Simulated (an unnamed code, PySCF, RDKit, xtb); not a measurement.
# Isomers of CH5F3GaN, a sample narrowed down, part 2 of 2

A sample of isomers of CH5F3GaN is drawn. Aim: find which of them has the lowest free energy at 298.15 K, then its properties. The sample is small against all isomers, and the most stable one of this formula need not be in it. One structure proposed beforehand is put among the starts (marked given), to see whether the search confirms or beats it.

xtb, the unnamed code and PySCF; isolated molecules. The steps go on from the part before.

### 11 c546a at CCSD(T)/def2-SVP

Input file input.yaml:

```yaml
crystal:
  periodic: [false, false, false]
  atoms:
    - {symbol: C, position_ang: [2.473825, -0.384026, -1.073491]}
    - {symbol: F, position_ang: [1.180547, -0.626270, 1.376193]}
    - {symbol: F, position_ang: [-0.286906, -0.082096, -0.930381]}
    - {symbol: F, position_ang: [1.025822, 2.285500, 0.477303]}
    - {symbol: Ga, position_ang: [1.102174, 0.598178, 0.030566]}
    - {symbol: "N", position_ang: [1.781809, -1.710547, -0.945861]}
    - {symbol: H, position_ang: [0.805160, -1.547125, -1.271567]}
    - {symbol: H, position_ang: [2.215115, -2.512607, -1.410231]}
    - {symbol: H, position_ang: [1.663459, -1.864824, 0.078323]}
    - {symbol: H, position_ang: [3.481292, -0.471683, -0.647442]}
    - {symbol: H, position_ang: [2.533794, -0.120655, -2.137084]}
basis:
  gaussian:
    orbitals: def2-SVP
correlation:
  method: ccsd_t
  frozen_orbitals: {H: 0, C: 1, "N": 1, Ga: 9, F: 1}
```

Started as:

```sh
$ dft run input.yaml --threads 2 --pin off --max-ram 6090MiB --events-out events.jsonl --progress --plain --runs-dir runs
```

What it wrote, shortened:

```text
Warning: RAYON_NUM_THREADS=2 ignored (pool sized by the plan → 2); use --threads N
Functional definition: HF
  name "HF"
[...]
1249 factors; integrals over basis functions are off by at most 1.1e-3 eV
[...]
mean field -63031.36753732 eV, -2316.3600328012 hartree, gradient 7.3e-7 eV, S^2 0.000000; 0 other end points of the search recorded, 0 dependent functions left out
14 core orbitals not correlated: weight in the atoms' cores, before any rotation towards them, 1.000 or more for the frozen orbitals, at most 0.000 for the correlated occupied ones
reference -63031.36753732 eV, -2316.3600328012 hartree; 24, 24 occupied and 89, 89 virtual orbitals, 1249 factors
second order -29.99864946 eV of doubles, -0.00000000 eV of singles
cycle   1  -29.64527961 eV  change    3.5e-1 eV  update   1.3e-1
[...]
cycle   9  -30.50775592 eV  change    1.6e-5 eV  update   1.9e-5
perturbative correction -0.66035054 eV, -0.0242674349 hartree
Total energy: -63062.53564379 eV, -2317.5054395873 hartree
```

Run time: 37 s. Hardware: 2 threads of Arm Neoverse V2, shared host; peak memory 0.87 GiB.

### 12 The ranking

Energies in kcal/mol from c935a; G adds the thermal terms to the CCSD(T)/def2-SVP + MP2/def2-TZVPP - MP2/def2-SVP energy. The columns left of the relaxed level are at the tight-binding geometries.

```tsv
label	SMILES	spin	GFN2-xTB	HF/STO-3G	r2SCAN-D4/def2-SVP	PBE0-D4/def2-SVP	HF/def2-SVP	MP2/def2-SVP	CCSD(T)/def2-SVP + MP2/def2-TZVPP - MP2/def2-SVP	G	share at equilibrium	T1
c935a	C[NH2+][Ga-]([F])([F])[F]	singlet	0.0	0.0	0.0	0.0	0.0	0.0	0.0	0.0	100.0 %	0.012
c546a	[NH3+][CH2][Ga-]([F])([F])[F]	singlet	24.6	57.5	24.2	23.0	31.7	27.7	25.6	26.9	< 0.1 %	0.012
c054a	FC[NH2+][GaH-]([F])[F]	singlet	26.1	12.9	37.0	33.8	37.2	41.1	38.9	37.5	< 0.1 %	0.012
```

Lowest found: c935a, `C[NH2+][Ga-]([F])([F])[F]`, a singlet. Bond lengths: F2–Ga5 1.758 Å, F3–Ga5 1.754 Å, F4–Ga5 1.758 Å, C1–N6 1.473 Å, Ga5–N6 2.045 Å, C1–H7 1.099 Å, C1–H8 1.098 Å, C1–H9 1.098 Å, N6–H10 1.022 Å, N6–H11 1.022 Å. Some angles: F2–Ga5–F3 117.3°, F2–Ga5–F4 115.7°, F2–Ga5–N6 99.2°, F3–Ga5–F4 117.3°, F3–Ga5–N6 102.9°, F4–Ga5–N6 99.2°, C1–N6–Ga5 110.4°, C1–N6–H10 111.2°, C1–N6–H11 111.2°, Ga5–N6–H10 108.7°.

```xyz
11

C    -0.0288   -1.0965    0.8411
F    -1.8887    0.4981   -1.2865
F     0.5599    2.1112   -1.9173
F    -0.5783    2.0964    0.8575
Ga   -0.4443    1.3222   -0.7155
N     0.6728   -0.3057   -0.1839
H     0.5477   -1.9804    1.1496
H    -0.9994   -1.4061    0.4326
H    -0.2150   -0.4492    1.7077
H     1.5814    0.0166    0.1547
H     0.8580   -0.8636   -1.0196
```

### 13 Density, orbitals and dipole (PBE0/def2-SVPD)

Input file input.yaml:

```yaml
crystal:
  periodic: [false, false, false]
  atoms:
    - symbol: C
      position_ang: [-0.028811, -1.096540, 0.841126]
    - symbol: F
      position_ang: [-1.888658, 0.498052, -1.286538]
    - symbol: F
      position_ang: [0.559871, 2.111163, -1.917275]
    - symbol: F
      position_ang: [-0.578298, 2.096423, 0.857474]
    - symbol: Ga
      position_ang: [-0.444287, 1.322177, -0.715508]
    - symbol: N
      position_ang: [0.672777, -0.305662, -0.183860]
    - symbol: H
      position_ang: [0.547714, -1.980374, 1.149574]
    - symbol: H
      position_ang: [-0.999417, -1.406096, 0.432636]
    - symbol: H
      position_ang: [-0.215046, -0.449196, 1.707728]
    - symbol: H
      position_ang: [1.581390, 0.016579, 0.154726]
    - symbol: H
      position_ang: [0.857965, -0.863625, -1.019584]
basis:
  gaussian:
    orbitals: def2-SVPD
hamiltonian:
  xc: {name: PBE0}
output: {forces: true, orbitals: {seedname: orbitals}}
```

Started as:

```sh
$ dft run input.yaml --threads 2 --pin off --max-ram 6090MiB --events-out events.jsonl --progress --plain --runs-dir runs
```

What it wrote, shortened:

```text
Warning: RAYON_NUM_THREADS=2 ignored (pool sized by the plan → 2); use --threads N
[... 2 set-up lines as earlier in the session ...]
[...]
1669 factors; their error is unknown
[...]
mean field -63110.11549569 eV, -2319.2539668941 hartree, gradient 5.1e-5 eV, S^2 0.000000; 0 other end points of the search recorded, 0 dependent functions left out
[...]
reference -63110.11553584 eV, -2319.2539683694 hartree; 38, 38 occupied and 149, 149 virtual orbitals, 1669 factors
Total energy: -63110.11553584 eV, -2319.2539683694 hartree
Atom 0 at    -0.028811    -1.096540     0.841126 Å, force    -0.101466    -0.048182     0.098236 eV/Å
Atom 1 at    -1.888658     0.498052    -1.286538 Å, force    -0.274884    -0.131273    -0.123130 eV/Å
Atom 2 at     0.559871     2.111163    -1.917275 Å, force     0.198911     0.152275    -0.235085 eV/Å
Atom 3 at    -0.578298     2.096423     0.857474 Å, force    -0.028577     0.169501     0.279202 eV/Å
Atom 4 at    -0.444287     1.322177    -0.715508 Å, force     0.161157    -0.246125     0.085952 eV/Å
Atom 5 at     0.672777    -0.305662    -0.183860 Å, force     0.091148     0.105925    -0.135641 eV/Å
Atom 6 at     0.547714    -1.980374     1.149574 Å, force    -0.013090     0.068814    -0.043542 eV/Å
Atom 7 at    -0.999417    -1.406096     0.432636 Å, force     0.058220    -0.021515     0.029317 eV/Å
Atom 8 at    -0.215046    -0.449196     1.707728 Å, force     0.027226    -0.059686    -0.020706 eV/Å
Atom 9 at     1.581390     0.016579     0.154726 Å, force    -0.093639    -0.036674    -0.022950 eV/Å
Atom 10 at     0.857965    -0.863625    -1.019584 Å, force    -0.025007     0.046941     0.088348 eV/Å
Dipole moment:     0.714581    -1.117883     0.397467 e Å
```

Wall time 8.4 s (2 threads of Arm Neoverse V2, shared host); peak memory 0.63 GiB.

### 14 Electronic excitations (TD-PBE0/def2-SVPD)

An in-house driver calls PySCF's response routines at TD-PBE0/def2-SVPD; it has no typed input.

What it wrote:

```text
coarse grid: 45976 points
cycle   1  E = -2319.0669570029  dE = -2.884e-01  |g| = 1.053e+00  |ddm| = 5.175e+00
cycle   2  E = -2318.7185345777  dE =  3.484e-01  |g| = 1.852e+00  |ddm| = 3.028e+00
cycle   3  E = -2319.2530825196  dE = -5.345e-01  |g| = 7.389e-02  |ddm| = 1.901e+00
cycle   4  E = -2319.2536953770  dE = -6.129e-04  |g| = 4.661e-02  |ddm| = 1.332e-01
cycle   5  E = -2319.2540558255  dE = -3.604e-04  |g| = 7.289e-03  |ddm| = 5.510e-02
cycle   6  E = -2319.2540669538  dE = -1.113e-05  |g| = 2.100e-03  |ddm| = 1.194e-02
cycle   7  E = -2319.2540677689  dE = -8.150e-07  |g| = 4.915e-04  |ddm| = 2.647e-03
final grid: 97168 points
cycle   8  E = -2319.2540236002  dE = -1.506e-07  |g| = 5.998e-04  |ddm| = 1.153e-02
cycle   9  E = -2319.2540235628  dE =  3.747e-08  |g| = 7.582e-04  |ddm| = 1.248e-03
cycle  10  E = -2319.2540236635  dE = -1.007e-07  |g| = 8.481e-05  |ddm| = 7.137e-04
cycle  11  E = -2319.2540236646  dE = -1.164e-09  |g| = 1.694e-05  |ddm| = 1.071e-04
cycle  12  E = -2319.2540236647  dE = -5.002e-11  |g| = 4.735e-06  |ddm| = 2.297e-05
converged SCF energy = -2319.2540236647

Static polarisability (au): isotropic 46.199, principal 43.619 44.505 50.472

Singlet excitations
state   eV       nm        f      main configurations
  1   8.0751    153.5   0.08867   H->L 0.98
  2   8.2855    149.6   0.00003   H-1->L 0.88, H-1->L+1 0.09
  3   8.4666    146.4   0.01918   H-2->L 0.67, H-4->L 0.23
  4   8.4722    146.3   0.01761   H-3->L 0.55, H-5->L 0.35
  5   8.5421    145.1   0.05520   H-4->L 0.64, H-2->L 0.24
  6   8.5778    144.5   0.05663   H-5->L 0.52, H-3->L 0.37
  7   9.0444    137.1   0.07461   H->L+1 0.63, H-6->L 0.32
  8   9.4856    130.7   0.00939   H-6->L 0.63, H->L+1 0.32

Triplet excitations (Tamm-Dancoff, eV): 7.6782 8.0192 8.0998
```

The roots found:

```tsv
excited state	energy (eV)	strength
1	8.075	0.0887
2	8.286	0.0000
3	8.467	0.0192
4	8.472	0.0176
5	8.542	0.0552
6	8.578	0.0566
7	9.044	0.0746
8	9.486	0.0094
```

### 15 NMR shieldings (GIAO PBE0/pcSseg-1)

An in-house driver calls PySCF's response routines at GIAO PBE0/pcSseg-1; it has no typed input.

What it wrote:

```text
coarse grid: 45976 points
cycle   1  E = -2319.3011906272  dE = -2.842e-01  |g| = 1.391e+00  |ddm| = 3.057e+00
cycle   2  E = -2318.8873071146  dE =  4.139e-01  |g| = 2.218e+00  |ddm| = 1.967e+00
cycle   3  E = -2319.5366713937  dE = -6.494e-01  |g| = 1.501e-01  |ddm| = 1.328e+00
cycle   4  E = -2319.5393437744  dE = -2.672e-03  |g| = 7.302e-02  |ddm| = 1.094e-01
cycle   5  E = -2319.5400095590  dE = -6.658e-04  |g| = 1.089e-02  |ddm| = 3.783e-02
cycle   6  E = -2319.5400313161  dE = -2.176e-05  |g| = 3.385e-03  |ddm| = 8.447e-03
cycle   7  E = -2319.5400332577  dE = -1.942e-06  |g| = 6.307e-04  |ddm| = 2.037e-03
final grid: 97168 points
cycle   8  E = -2319.5399475981  dE = -1.258e-07  |g| = 6.756e-04  |ddm| = 1.239e-03
cycle   9  E = -2319.5399475629  dE =  3.524e-08  |g| = 8.229e-04  |ddm| = 7.560e-04
cycle  10  E = -2319.5399476705  dE = -1.076e-07  |g| = 7.999e-05  |ddm| = 4.191e-04
cycle  11  E = -2319.5399476715  dE = -9.459e-10  |g| = 2.132e-05  |ddm| = 5.216e-05
converged SCF energy = -2319.5399476715

GIAO shielding tensors (ppm)
atom      isotropic    diamagn.    paramagn.     s11        s22        s33       span
  0 C      155.807     246.778     -90.971    136.981    144.334    186.106     49.125
  1 F      399.653     476.772     -77.119    358.894    388.553    451.512     92.618
  2 F      388.700     476.192     -87.492    358.763    365.130    442.207     83.443
  3 F      399.715     476.768     -77.053    358.923    388.695    451.528     92.605
  4 Ga    1630.559    2640.834   -1010.275   1462.100   1709.561   1720.016    257.916
  5 N      228.262     323.401     -95.139    217.248    225.811    241.728     24.480
  6 H       28.775      28.223       0.552     23.597     26.177     36.551     12.954
  7 H       28.247      29.352      -1.105     22.830     27.995     33.916     11.086
  8 H       28.240      29.348      -1.108     22.809     28.011     33.900     11.091
  9 H       29.463      32.151      -2.688     23.033     25.960     39.396     16.363
 10 H       29.462      32.154      -2.692     23.036     25.955     39.395     16.358
```

Isotropic shieldings (absolute, not shifts):

```tsv
atoms	shielding (ppm)
C1	155.8
F2	399.7
F3	388.7
F4	399.7
Ga5	1630.6
N6	228.3
H7	28.77
H8	28.25
H9	28.24
H10	29.46
H11	29.46
```

### 16 The cation at the same geometry (PBE0/def2-SVPD)

Input file input.yaml:

```yaml
crystal:
  periodic: [false, false, false]
  atoms:
    - {symbol: C, position_ang: [-0.028811, -1.096540, 0.841126]}
    - {symbol: F, position_ang: [-1.888658, 0.498052, -1.286538]}
    - {symbol: F, position_ang: [0.559871, 2.111163, -1.917275]}
    - {symbol: F, position_ang: [-0.578298, 2.096423, 0.857474]}
    - {symbol: Ga, position_ang: [-0.444287, 1.322177, -0.715508]}
    - {symbol: N, position_ang: [0.672777, -0.305662, -0.183860]}
    - {symbol: H, position_ang: [0.547714, -1.980374, 1.149574]}
    - {symbol: H, position_ang: [-0.999417, -1.406096, 0.432636]}
    - {symbol: H, position_ang: [-0.215046, -0.449196, 1.707728]}
    - {symbol: H, position_ang: [1.581390, 0.016579, 0.154726]}
    - {symbol: H, position_ang: [0.857965, -0.863625, -1.019584]}
basis:
  gaussian: {orbitals: def2-SVPD}
total_charge: 1
magnetization: {spin_polarized: true, initial_magnetization: 1}
hamiltonian: {xc: pbe0}
```

Started as:

```sh
$ dft run input.yaml --threads 2 --pin off --max-ram 6090MiB --events-out events.jsonl --progress --plain --runs-dir runs
```

What it wrote:

```text
Warning: RAYON_NUM_THREADS=2 ignored (pool sized by the plan → 2); use --threads N
[... 2 set-up lines as earlier in the session ...]
  parameter a = 0.25
  parameter kappa = 0.804
  parameter beta = 0.06672455060314922
  exchange = (1 - a)*pbe_x(kappa = kappa, mu = beta*pi^2/3) + a*exact_x
  correlation = pbe_c(beta = beta)
1669 factors; their error is unknown
mean field evaluation 1: about -63081.4679 eV, gradient 6.9e1 eV
mean field evaluation 2: about -63037.1189 eV, gradient 1.4e2 eV
mean field evaluation 4: about -63097.0288 eV, gradient 1.2e1 eV
mean field evaluation 8: about -63097.6171 eV, gradient 4.2e-1 eV
mean field evaluation 16: about -63097.8595 eV, gradient 2.9e-2 eV
mean field evaluation 32: about -63097.8596 eV, gradient 3.9e-4 eV
mean field evaluation 64: about -63097.3603 eV, gradient 7.0e0 eV
mean field -63097.85961852 eV, -2318.8035717153 hartree, gradient 1.4e-5 eV, S^2 0.757948; 6 other end points of the search recorded, 0 dependent functions left out
reference -63097.85966408 eV, -2318.8035733895 hartree; 38, 37 occupied and 149, 150 virtual orbitals, 1669 factors
Total energy: -63097.85966408 eV, -2318.8035733895 hartree
```

Wall time 50 s (2 threads of Arm Neoverse V2, shared host); peak memory 1.2 GiB.

Difference from the parent: 12.26 eV.

### 17 The anion at the same geometry (PBE0/def2-SVPD)

Input file input.yaml:

```yaml
crystal:
  periodic: [false, false, false]
  atoms:
    - symbol: C
      position_ang: [-0.028811, -1.096540, 0.841126]
    - symbol: F
      position_ang: [-1.888658, 0.498052, -1.286538]
    - symbol: F
      position_ang: [0.559871, 2.111163, -1.917275]
    - symbol: F
      position_ang: [-0.578298, 2.096423, 0.857474]
    - symbol: Ga
      position_ang: [-0.444287, 1.322177, -0.715508]
    - symbol: N
      position_ang: [0.672777, -0.305662, -0.183860]
    - symbol: H
      position_ang: [0.547714, -1.980374, 1.149574]
    - symbol: H
      position_ang: [-0.999417, -1.406096, 0.432636]
    - symbol: H
      position_ang: [-0.215046, -0.449196, 1.707728]
    - symbol: H
      position_ang: [1.581390, 0.016579, 0.154726]
    - symbol: H
      position_ang: [0.857965, -0.863625, -1.019584]
basis:
  gaussian: {orbitals: def2-SVPD}
total_charge: -1
magnetization: {spin_polarized: true, initial_magnetization: 1}
hamiltonian: {xc: {name: PBE0}}
scf: {lower_state_search: off}
```

Started as:

```sh
$ dft run input.yaml --threads 2 --pin off --max-ram 6090MiB --events-out events.jsonl --progress --plain --runs-dir runs
```

What it wrote, shortened:

```text
Warning: RAYON_NUM_THREADS=2 ignored (pool sized by the plan → 2); use --threads N
[... 2 set-up lines as earlier in the session ...]
[...]
1669 factors; their error is unknown
[...]
mean field -63109.66204616 eV, -2319.2373029310 hartree, gradient 8.0e-6 eV, S^2 0.750402; 0 other end points of the search recorded, 0 dependent functions left out
reference -63109.66208817 eV, -2319.2373044747 hartree; 39, 38 occupied and 148, 149 virtual orbitals, 1669 factors
Total energy: -63109.66208817 eV, -2319.2373044747 hartree
Checks for a lower state left out: stability, starts, cluster_reference, orbital_swaps, neighbouring_geometries, increment
```

Run time: 9.3 s. Hardware: 2 threads of Arm Neoverse V2, shared host; peak memory 0.74 GiB.

Parent less the species with the added electron: -0.45 eV. 

### 18 The triplet at the same geometry (PBE0/def2-SVPD)

Input file input.yaml:

```yaml
crystal:
  periodic: [false, false, false]
  atoms:
    - {symbol: C, position_ang: [-0.028811, -1.096540, 0.841126]}
    - {symbol: F, position_ang: [-1.888658, 0.498052, -1.286538]}
    - {symbol: F, position_ang: [0.559871, 2.111163, -1.917275]}
    - {symbol: F, position_ang: [-0.578298, 2.096423, 0.857474]}
    - {symbol: Ga, position_ang: [-0.444287, 1.322177, -0.715508]}
    - {symbol: N, position_ang: [0.672777, -0.305662, -0.183860]}
    - {symbol: H, position_ang: [0.547714, -1.980374, 1.149574]}
    - {symbol: H, position_ang: [-0.999417, -1.406096, 0.432636]}
    - {symbol: H, position_ang: [-0.215046, -0.449196, 1.707728]}
    - {symbol: H, position_ang: [1.581390, 0.016579, 0.154726]}
    - {symbol: H, position_ang: [0.857965, -0.863625, -1.019584]}
basis:
  gaussian:
    orbitals: def2-SVPD
magnetization:
  spin_polarized: true
  initial_magnetization: 2
hamiltonian:
  xc: {name: PBE0}
```

Started as:

```sh
$ dft run input.yaml --threads 2 --pin off --max-ram 6090MiB --events-out events.jsonl --progress --plain --runs-dir runs
```

What it wrote, shortened:

```text
Warning: RAYON_NUM_THREADS=2 ignored (pool sized by the plan → 2); use --threads N
[... 7 set-up lines as earlier in the session ...]
1669 factors; their error is unknown
mean field evaluation 1: about -63093.1716 eV, gradient 4.9e1 eV
mean field evaluation 2: about -63062.7375 eV, gradient 1.1e2 eV
mean field evaluation 4: about -63101.6490 eV, gradient 1.0e1 eV
mean field evaluation 8: about -63102.1079 eV, gradient 1.8e-1 eV
mean field evaluation 16: about -63102.3504 eV, gradient 9.4e-3 eV
mean field evaluation 32: about -63102.3504 eV, gradient 1.5e-4 eV
mean field -63102.35036044 eV, -2318.9686034368 hartree, gradient 1.8e-5 eV, S^2 2.006132; 6 other end points of the search recorded, 0 dependent functions left out
reference -63102.35041640 eV, -2318.9686054934 hartree; 39, 37 occupied and 148, 150 virtual orbitals, 1669 factors
Total energy: -63102.35041640 eV, -2318.9686054934 hartree
```

Wall time 30 s (2 threads of Arm Neoverse V2, shared host); peak memory 0.85 GiB.

It lies 7.77 eV above the singlet.

### 19 Summary of results

The summary covers parts 1 to 2.

```
                                           quantity                                                                    value
                             lowest structure found                                       C[NH2+][Ga-]([F])([F])[F], singlet
                                      next finalist        [NH3+][CH2][Ga-]([F])([F])[F], singlet, 26.9 kcal/mol higher in G
          share at equilibrium, among the finalists                                                                  100.0 %
                                             funnel  13 starts, 12 minima at GFN2-xTB, 8 screening runs, 3 relaxed, 3 ranked
                     dipole moment (PBE0/def2-SVPD)                                                                   6.65 D
                       HOMO energy (PBE0/def2-SVPD)                                                                -10.17 eV
                       LUMO energy (PBE0/def2-SVPD)                                                                 -0.82 eV
                     HOMO–LUMO gap (PBE0/def2-SVPD)                                                                  9.36 eV
              lowest excitation (TD-PBE0/def2-SVPD)                                                      8.08 eV (f = 0.089)
lowest triplet excitation, same level, Tamm-Dancoff                                                                  7.68 eV
                         vertical ionisation energy                                                                 12.26 eV
                         vertical electron affinity                       -0.45 eV (unbound: the value depends on the basis)
                      vertical triplet less singlet                                                                 +7.77 eV
```

The lowest structure found is `C[NH2+][Ga-]([F])([F])[F]`. The margin of 26.9 kcal/mol over the next finalist is beyond the usual error of the last level; it says nothing of structures that weren't ranked. GFN2-xTB, HF/STO-3G, r2SCAN-D4/def2-SVP, PBE0-D4/def2-SVP, HF/def2-SVP and MP2/def2-SVP already put its bonding pattern lowest among the structures in one piece. The structure proposed beforehand is the winner. Lowest found is not proven lowest: the search is finite, and each finalist counts with one conformer. Only 9 drawn patterns were tried, so whole families of isomers are missing, and the result ranks this sample alone.
